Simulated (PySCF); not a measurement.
# Xe³⁺ (quartet): the SCF solver's settings, part 2 of 3

PySCF 2.14.0; each run moves one setting of the base script, with the edits that it forces. The steps go on from the part before.

## 5. Level shift 0.5 hartree

Edit 3 changes level shift: none → 0.5 hartree.

Input file input.py:

```python
from pyscf import gto, scf

mol = gto.M(
    atom='Xe 0 0 0',
    basis='sapporo-dkh3-dzp-2012',
    charge=3,
    spin=3,
    verbose=4,
)
mf = scf.ROHF(mol)
mf = mf.sfx2c1e()
mf.level_shift = 0.5
mf.kernel()
mf.analyze()
print('orbital energies (hartree):', mf.mo_energy[..., max(0, mol.nelec[1]-3):mol.nelec[0]+3].round(4))
```

Launch:

```sh
$ OMP_NUM_THREADS=1 python input.py
```

The program printed:

```text
[... 19 set-up lines left out, the same as in an earlier log ...]
******** <class 'pyscf.x2c.sfx2c1e.sfX2C1eROHF'> ********
method = sfX2C1eROHF
[... 2 set-up lines left out, the same as in an earlier log ...]
level_shift factor = 0.5
[... 15 set-up lines left out, the same as in an earlier log ...]
init E= -7443.17856866287
  HOMO = -0.440107807598401  LUMO = 0.816665993687598  gap/eV = 34.19856
cycle= 1 E= -7440.79855042294  delta_E= 2.38  |g|= 0.652  |ddm|= 2.22
  HOMO = -1.17603276707851  LUMO = -0.0495256036520581  gap/eV = 30.65382
cycle= 2 E= -7440.95402804796  delta_E= -0.155  |g|= 0.295  |ddm|= 1.01
  HOMO = -1.10850826295834  LUMO = 0.0105289875746958  gap/eV = 30.45055
cycle= 3 E= -7440.96255883465  delta_E= -0.00853  |g|= 0.0466  |ddm|= 0.265
  HOMO = -1.07648747410731  LUMO = 0.036779613052535  gap/eV = 30.29354
cycle= 4 E= -7440.96306294163  delta_E= -0.000504  |g|= 0.0119  |ddm|= 0.0683
  HOMO = -1.07535937047239  LUMO = 0.0378690160697524  gap/eV = 30.29249
cycle= 5 E= -7440.96310771523  delta_E= -4.48e-05  |g|= 0.00325  |ddm|= 0.0208
  HOMO = -1.07554651277926  LUMO = 0.0377167220571739  gap/eV = 30.29344
cycle= 6 E= -7440.96311125164  delta_E= -3.54e-06  |g|= 0.000834  |ddm|= 0.00612
  HOMO = -1.07561419394677  LUMO = 0.0376585377682543  gap/eV = 30.29369
cycle= 7 E= -7440.96311148127  delta_E= -2.3e-07  |g|= 0.000202  |ddm|= 0.0016
  HOMO = -1.07562161957194  LUMO = 0.0376512033131544  gap/eV = 30.29370
cycle= 8 E= -7440.96311149467  delta_E= -1.34e-08  |g|= 4.68e-05  |ddm|= 0.000403
  HOMO = -1.07562168269926  LUMO = 0.0376513178107737  gap/eV = 30.29370
cycle= 9 E= -7440.9631114954  delta_E= -7.33e-10  |g|= 1.1e-05  |ddm|= 9.54e-05
  HOMO = -1.32562277129664  LUMO = -0.462349563502228  gap/eV = 23.49086
Extra cycle  E= -7440.96311149545  delta_E= -4.27e-11  |g|= 3.28e-06  |ddm|= 2.47e-05
converged SCF energy = -7440.96311149545
**** SCF Summaries ****
Total Energy =                       -7440.963111495447265
Nuclear Repulsion Energy =               0.000000000000000
One-electron Energy =               -10130.321855726568174
Two-electron Energy =                 2689.358744231120909
Two-electron Coulomb Energy =         2874.471648040344917
DFT Exchange-Correlation Energy =     -185.112903809224008
HOMO-LUMO gap [eV] =                    23.490860498017508
**** MO energy ****
                Roothaan           | alpha              | beta
MO #1   energy= -1277.29016573497  | -1277.29538581291  | -1277.28494565703  occ= 2
MO #2   energy= -203.579919616403  | -203.583149523811  | -203.576689708995  occ= 2
MO #3   energy= -182.705001276554  | -182.710847750889  | -182.699154802218  occ= 2
MO #4   energy= -182.705001276545  | -182.71084775088   | -182.699154802209  occ= 2
MO #5   energy= -182.70500127654   | -182.710847750876  | -182.699154802205  occ= 2
MO #6   energy= -44.2370936539778  | -44.2434011058072  | -44.2307862021485  occ= 2
MO #7   energy= -37.3108904623575  | -37.3196550594852  | -37.3021258652306  occ= 2
MO #8   energy= -37.3108904623406  | -37.3196550594681  | -37.3021258652137  occ= 2
MO #9   energy= -37.310890462337   | -37.3196550594646  | -37.3021258652102  occ= 2
MO #10  energy= -26.9850732698827  | -26.9896127267075  | -26.9805338130578  occ= 2
MO #11  energy= -26.9850732698703  | -26.9896127266952  | -26.9805338130455  occ= 2
MO #12  energy= -26.9850732698675  | -26.9896127266924  | -26.9805338130427  occ= 2
MO #13  energy= -26.9850732698641  | -26.989612726689   | -26.9805338130393  occ= 2
MO #14  energy= -26.9850732698586  | -26.9896127266834  | -26.9805338130337  occ= 2
MO #15  energy= -9.66578801076833  | -9.68381768205206  | -9.64775833948461  occ= 2
MO #16  energy= -7.36728893122469  | -7.38765205476494  | -7.3469258077842   occ= 2
MO #17  energy= -7.36728893122002  | -7.38765205475987  | -7.34692580777998  occ= 2
MO #18  energy= -7.36728893120402  | -7.38765205474402  | -7.34692580776377  occ= 2
MO #19  energy= -3.89963612240229  | -3.91487823213304  | -3.88439401267157  occ= 2
MO #20  energy= -3.89963612239482  | -3.91487823212557  | -3.88439401266409  occ= 2
MO #21  energy= -3.89963612238077  | -3.91487823211159  | -3.88439401264999  occ= 2
MO #22  energy= -3.89963612237688  | -3.91487823210753  | -3.88439401264627  occ= 2
MO #23  energy= -3.89963612227993  | -3.91487823201115  | -3.88439401254864  occ= 2
MO #24  energy= -2.06387152889313  | -2.22239952624581  | -1.90534353154031  occ= 2
MO #25  energy= -1.32562277131888  | -1.59488999829223  | -1.05635546184287  occ= 1
MO #26  energy= -1.32562277130999  | -1.59488999828408  | -1.05635546183318  occ= 1
MO #27  energy= -1.32562277129664  | -1.59488999827034  | -1.05635546182027  occ= 1
MO #28  energy= -0.462349563502228 | -0.537202565788665 | -0.387496561215812 occ= 0
MO #29  energy= -0.462349563492872 | -0.537202565779615 | -0.387496561206177 occ= 0
MO #30  energy= -0.462349563488464 | -0.537202565775242 | -0.387496561201701 occ= 0
MO #31  energy= -0.462349563480554 | -0.537202565767264 | -0.387496561193858 occ= 0
MO #32  energy= -0.462349563454154 | -0.537202565740242 | -0.387496561168084 occ= 0
MO #33  energy= -0.429507864454509 | -0.452936052371861 | -0.406079676537345 occ= 0
MO #34  energy= -0.418880774205497 | -0.430165483370217 | -0.407596137999281 occ= 0
MO #35  energy= -0.418880774190726 | -0.430165483356067 | -0.407596137983914 occ= 0
MO #36  energy= -0.418880774169955 | -0.430165483335127 | -0.407596137963211 occ= 0
MO #37  energy= 1.17163012174127   | 1.16378471267026   | 1.17947553081223   occ= 0
MO #38  energy= 1.17163012174682   | 1.16378471267585   | 1.1794755308177    occ= 0
MO #39  energy= 1.17163012175431   | 1.16378471268336   | 1.17947553082527   occ= 0
MO #40  energy= 1.17163012176281   | 1.16378471269187   | 1.17947553083373   occ= 0
MO #41  energy= 1.17163012176546   | 1.16378471269455   | 1.17947553083631   occ= 0
MO #42  energy= 1.17163012177667   | 1.16378471270577   | 1.17947553084752   occ= 0
MO #43  energy= 1.17163012179129   | 1.16378471272035   | 1.17947553086221   occ= 0
MO #44  energy= 1.38081943591333   | 1.34354634574937   | 1.4180925166338    occ= 0
MO #45  energy= 1.38081943591769   | 1.34354634575349   | 1.41809251663827   occ= 0
MO #46  energy= 1.38081943595106   | 1.34354634578697   | 1.41809251667141   occ= 0
MO #47  energy= 3.34711336059539   | 3.32271702775653   | 3.37150969343428   occ= 0
MO #48  energy= 4.4368896692371    | 4.41249194967096   | 4.46128738880337   occ= 0
MO #49  energy= 4.4368896692468    | 4.41249194968049   | 4.46128738881294   occ= 0
MO #50  energy= 4.43688966925439   | 4.41249194968807   | 4.46128738882074   occ= 0
MO #51  energy= 4.4368896692618    | 4.4124919496953    | 4.46128738882827   occ= 0
MO #52  energy= 4.4368896692866    | 4.41249194972051   | 4.4612873888528    occ= 0
 ** Mulliken pop on meta-lowdin orthogonal AOs  **
 ** Mulliken pop  **
pop of  0 Xe 1s           2.00000
pop of  0 Xe 2s           2.00000
pop of  0 Xe 3s           2.00000
pop of  0 Xe 4s           2.00000
pop of  0 Xe 5s           1.98016
pop of  0 Xe 6s           0.01844
pop of  0 Xe 7s           0.00141
pop of  0 Xe 2px          2.00000
pop of  0 Xe 2py          2.00000
pop of  0 Xe 2pz          2.00000
pop of  0 Xe 3px          2.00000
pop of  0 Xe 3py          2.00000
pop of  0 Xe 3pz          2.00000
pop of  0 Xe 4px          2.00000
pop of  0 Xe 4py          2.00000
pop of  0 Xe 4pz          2.00000
pop of  0 Xe 5px          0.96772
pop of  0 Xe 5py          0.96772
pop of  0 Xe 5pz          0.96772
pop of  0 Xe 6px          0.02946
pop of  0 Xe 6py          0.02946
pop of  0 Xe 6pz          0.02946
pop of  0 Xe 7px          0.00283
pop of  0 Xe 7py          0.00283
pop of  0 Xe 7pz          0.00283
pop of  0 Xe 3dxy         2.00000
pop of  0 Xe 3dyz         2.00000
pop of  0 Xe 3dz^2        2.00000
pop of  0 Xe 3dxz         2.00000
pop of  0 Xe 3dx2-y2      2.00000
pop of  0 Xe 4dxy         1.99982
pop of  0 Xe 4dyz         1.99982
pop of  0 Xe 4dz^2        1.99982
pop of  0 Xe 4dxz         1.99982
pop of  0 Xe 4dx2-y2      1.99982
pop of  0 Xe 5dxy         0.00017
pop of  0 Xe 5dyz         0.00017
pop of  0 Xe 5dz^2        0.00017
pop of  0 Xe 5dxz         0.00017
pop of  0 Xe 5dx2-y2      0.00017
pop of  0 Xe 6dxy         0.00001
pop of  0 Xe 6dyz         0.00001
pop of  0 Xe 6dz^2        0.00001
pop of  0 Xe 6dxz         0.00001
pop of  0 Xe 6dx2-y2      0.00001
pop of  0 Xe 4f-3         0.00000
pop of  0 Xe 4f-2         0.00000
pop of  0 Xe 4f-1         0.00000
pop of  0 Xe 4f+0         0.00000
pop of  0 Xe 4f+1         0.00000
pop of  0 Xe 4f+2         0.00000
pop of  0 Xe 4f+3         0.00000
 ** Mulliken atomic charges  **
charge of    0Xe =      3.00000
Dipole moment(X, Y, Z, Debye):  0.00000,  0.00000,  0.00000
orbital energies (hartree): [-3.8996 -3.8996 -2.0639 -1.3256 -1.3256 -1.3256 -0.4623 -0.4623 -0.4623]
```

Wall time 1.7 s (1 thread of Arm Neoverse V1, shared host).

This run: E(SCF) = -7440.963111 Eh (no change), 9 cycles.

## 6. Second-order solver on

Edit 4 changes second-order solver: off → on.

Input file input.py:

```python
from pyscf import gto, scf

mol = gto.M(
    atom='Xe 0 0 0',
    basis='sapporo-dkh3-dzp-2012',
    charge=3,
    spin=3,
    verbose=4,
)
mf = scf.ROHF(mol)
mf = mf.sfx2c1e()
mf = mf.newton()
mf.kernel()
mf.analyze()
print('orbital energies (hartree):', mf.mo_energy[..., max(0, mol.nelec[1]-3):mol.nelec[0]+3].round(4))
```

Launch:

```sh
$ OMP_NUM_THREADS=1 python input.py
```

The program printed:

```text
[... 19 set-up lines left out, the same as in an earlier log ...]
******** <class 'pyscf.soscf.newton_ah.SecondOrdersfX2C1eROHF'> ********
method = SecondOrdersfX2C1eROHF
[... 17 set-up lines left out, the same as in an earlier log ...]
******** <class 'pyscf.x2c.sfx2c1e.sfX2C1eROHF'> Newton solver flags ********
SCF tol = 1e-09
conv_tol_grad = None
max. SCF cycles = 50
[... 2 set-up lines left out, the same as in an earlier log ...]
max_cycle_inner = 12
max_stepsize = 0.05
ah_start_tol = 1e+09
ah_level_shift = 0
ah_conv_tol = 1e-12
ah_lindep = 1e-14
ah_start_cycle = 1
ah_max_cycle = 40
ah_grad_trust_region = 2.5
kf_interval = 4
kf_trust_region = 5
canonicalization = True
Set conv_tol_grad to 3.16228e-05
  HOMO = -0.440274216287032  LUMO = 0.316813431890966  gap/eV = 20.60140
Initial guess E= -7440.78546632228  |g|= 0.673541
macro= 0  E= -7440.96310630015  delta_E= -0.17764  |g|= 0.11242  3 KF 10 JK
macro= 1  E= -7440.96311149544  delta_E= -5.19529e-06  |g|= 0.00018712  2 KF 7 JK
macro= 2  E= -7440.96311149544  delta_E= 9.09495e-13  |g|= 5.79763e-07  1 KF 2 JK
Canonicalize SCF orbitals
macro X = 3  E=-7440.96311149544  |g|= 5.79763e-07  total 7 KF 23 JK
converged SCF energy = -7440.96311149544
**** SCF Summaries ****
Total Energy =                       -7440.963111495441808
Nuclear Repulsion Energy =               0.000000000000000
One-electron Energy =               -10130.321829206506663
Two-electron Energy =                 2689.358717711064855
Two-electron Coulomb Energy =         2874.471620287715268
DFT Exchange-Correlation Energy =     -185.112902576650413
HOMO-LUMO gap [eV] =                    20.601404245545439
**** MO energy ****
                Roothaan           | alpha              | beta
MO #1   energy= -1277.29016238819  | -1277.29538246852  | -1277.28494230786  occ= 2
MO #2   energy= -203.579916462817  | -203.583146371693  | -203.576686553942  occ= 2
MO #3   energy= -182.704998079936  | -182.710844556951  | -182.69915160292   occ= 2
MO #4   energy= -182.704998079927  | -182.710844556942  | -182.699151602911  occ= 2
MO #5   energy= -182.704998079923  | -182.710844556938  | -182.699151602907  occ= 2
MO #6   energy= -44.2370907615638  | -44.2433982162456  | -44.2307833068822  occ= 2
MO #7   energy= -37.3108875336124  | -37.3196521347179  | -37.302122932507   occ= 2
MO #8   energy= -37.3108875335955  | -37.3196521347009  | -37.3021229324901  occ= 2
MO #9   energy= -37.3108875335919  | -37.3196521346973  | -37.3021229324865  occ= 2
MO #10  energy= -26.9850703043848  | -26.9896097632701  | -26.9805308454995  occ= 2
MO #11  energy= -26.9850703043726  | -26.9896097632578  | -26.9805308454872  occ= 2
MO #12  energy= -26.9850703043697  | -26.989609763255   | -26.9805308454843  occ= 2
MO #13  energy= -26.9850703043663  | -26.9896097632516  | -26.980530845481   occ= 2
MO #14  energy= -26.9850703043607  | -26.9896097632461  | -26.9805308454754  occ= 2
MO #15  energy= -9.66578564640196  | -9.68381532528341  | -9.64775596752055  occ= 2
MO #16  energy= -7.3672865466811   | -7.38764967814223  | -7.34692341521994  occ= 2
MO #17  energy= -7.36728654667643  | -7.38764967813714  | -7.3469234152157   occ= 2
MO #18  energy= -7.36728654666042  | -7.38764967812131  | -7.3469234151995   occ= 2
MO #19  energy= -3.89963384874036  | -3.91487596794194  | -3.88439172953877  occ= 2
MO #20  energy= -3.89963384873292  | -3.91487596793449  | -3.88439172953132  occ= 2
MO #21  energy= -3.89963384871889  | -3.91487596792053  | -3.88439172951724  occ= 2
MO #22  energy= -3.89963384871499  | -3.91487596791646  | -3.88439172951352  occ= 2
MO #23  energy= -3.89963384861799  | -3.91487596782008  | -3.88439172941587  occ= 2
MO #24  energy= -2.06387083087848  | -2.22239886193268  | -1.90534279982424  occ= 2
MO #25  energy= -1.32562174884047  | -1.59488903757873  | -1.05635446010221  occ= 1
MO #26  energy= -1.32562174883157  | -1.5948890375706   | -1.05635446009254  occ= 1
MO #27  energy= -1.32562174881825  | -1.59488903755687  | -1.05635446007964  occ= 1
MO #28  energy= -0.462348760756996 | -0.537201757237864 | -0.387495764276129 occ= 0
MO #29  energy= -0.462348760747642 | -0.537201757228801 | -0.387495764266483 occ= 0
MO #30  energy= -0.462348760743212 | -0.537201757224422 | -0.387495764262003 occ= 0
MO #31  energy= -0.462348760735296 | -0.537201757216439 | -0.387495764254155 occ= 0
MO #32  energy= -0.462348760708905 | -0.537201757189424 | -0.387495764228386 occ= 0
MO #33  energy= -0.42950760950356  | -0.452935777592522 | -0.406079441414595 occ= 0
MO #34  energy= -0.418880672463454 | -0.43016534707617  | -0.40759599785074  occ= 0
MO #35  energy= -0.418880672448705 | -0.430165347062026 | -0.407595997835386 occ= 0
MO #36  energy= -0.418880672427898 | -0.430165347041095 | -0.407595997814697 occ= 0
MO #37  energy= 1.17163245316304   | 1.16378704068206   | 1.17947786564402   occ= 0
MO #38  energy= 1.17163245316856   | 1.16378704068764   | 1.17947786564948   occ= 0
MO #39  energy= 1.1716324531761    | 1.16378704069514   | 1.17947786565704   occ= 0
MO #40  energy= 1.17163245318459   | 1.16378704070366   | 1.17947786566552   occ= 0
MO #41  energy= 1.17163245318722   | 1.16378704070634   | 1.1794778656681    occ= 0
MO #42  energy= 1.17163245319842   | 1.16378704071755   | 1.17947786567929   occ= 0
MO #43  energy= 1.17163245321307   | 1.16378704073214   | 1.17947786569399   occ= 0
MO #44  energy= 1.38082065437218   | 1.343547544793     | 1.41809376395136   occ= 0
MO #45  energy= 1.38082065437632   | 1.34354754479697   | 1.41809376395569   occ= 0
MO #46  energy= 1.38082065440963   | 1.34354754483045   | 1.41809376398884   occ= 0
MO #47  energy= 3.34711485740851   | 3.32271851245984   | 3.37151120235739   occ= 0
MO #48  energy= 4.43689169330362   | 4.41249396168567   | 4.46128942492156   occ= 0
MO #49  energy= 4.43689169331343   | 4.41249396169546   | 4.46128942493138   occ= 0
MO #50  energy= 4.4368916933209    | 4.41249396170284   | 4.46128942493895   occ= 0
MO #51  energy= 4.43689169332842   | 4.4124939617102    | 4.46128942494663   occ= 0
MO #52  energy= 4.43689169335318   | 4.41249396173529   | 4.46128942497105   occ= 0
 ** Mulliken pop on meta-lowdin orthogonal AOs  **
 ** Mulliken pop  **
pop of  0 Xe 1s           2.00000
pop of  0 Xe 2s           2.00000
pop of  0 Xe 3s           2.00000
pop of  0 Xe 4s           2.00000
pop of  0 Xe 5s           1.98016
pop of  0 Xe 6s           0.01844
pop of  0 Xe 7s           0.00141
pop of  0 Xe 2px          2.00000
pop of  0 Xe 2py          2.00000
pop of  0 Xe 2pz          2.00000
pop of  0 Xe 3px          2.00000
pop of  0 Xe 3py          2.00000
pop of  0 Xe 3pz          2.00000
pop of  0 Xe 4px          2.00000
pop of  0 Xe 4py          2.00000
pop of  0 Xe 4pz          2.00000
pop of  0 Xe 5px          0.96772
pop of  0 Xe 5py          0.96772
pop of  0 Xe 5pz          0.96772
pop of  0 Xe 6px          0.02946
pop of  0 Xe 6py          0.02946
pop of  0 Xe 6pz          0.02946
pop of  0 Xe 7px          0.00283
pop of  0 Xe 7py          0.00283
pop of  0 Xe 7pz          0.00283
pop of  0 Xe 3dxy         2.00000
pop of  0 Xe 3dyz         2.00000
pop of  0 Xe 3dz^2        2.00000
pop of  0 Xe 3dxz         2.00000
pop of  0 Xe 3dx2-y2      2.00000
pop of  0 Xe 4dxy         1.99982
pop of  0 Xe 4dyz         1.99982
pop of  0 Xe 4dz^2        1.99982
pop of  0 Xe 4dxz         1.99982
pop of  0 Xe 4dx2-y2      1.99982
pop of  0 Xe 5dxy         0.00017
pop of  0 Xe 5dyz         0.00017
pop of  0 Xe 5dz^2        0.00017
pop of  0 Xe 5dxz         0.00017
pop of  0 Xe 5dx2-y2      0.00017
pop of  0 Xe 6dxy         0.00001
pop of  0 Xe 6dyz         0.00001
pop of  0 Xe 6dz^2        0.00001
pop of  0 Xe 6dxz         0.00001
pop of  0 Xe 6dx2-y2      0.00001
pop of  0 Xe 4f-3         0.00000
pop of  0 Xe 4f-2         0.00000
pop of  0 Xe 4f-1         0.00000
pop of  0 Xe 4f+0         0.00000
pop of  0 Xe 4f+1         0.00000
pop of  0 Xe 4f+2         0.00000
pop of  0 Xe 4f+3         0.00000
 ** Mulliken atomic charges  **
charge of    0Xe =      3.00000
Dipole moment(X, Y, Z, Debye):  0.00000,  0.00000,  0.00000
orbital energies (hartree): [-3.8996 -3.8996 -2.0639 -1.3256 -1.3256 -1.3256 -0.4623 -0.4623 -0.4623]
```

It took 1.8 s on 1 thread of Arm Neoverse V1, shared host.

This run: E(SCF) = -7440.963111 Eh (no change), 3 macro-iterations.

(Part 2 of 3 ends here.)
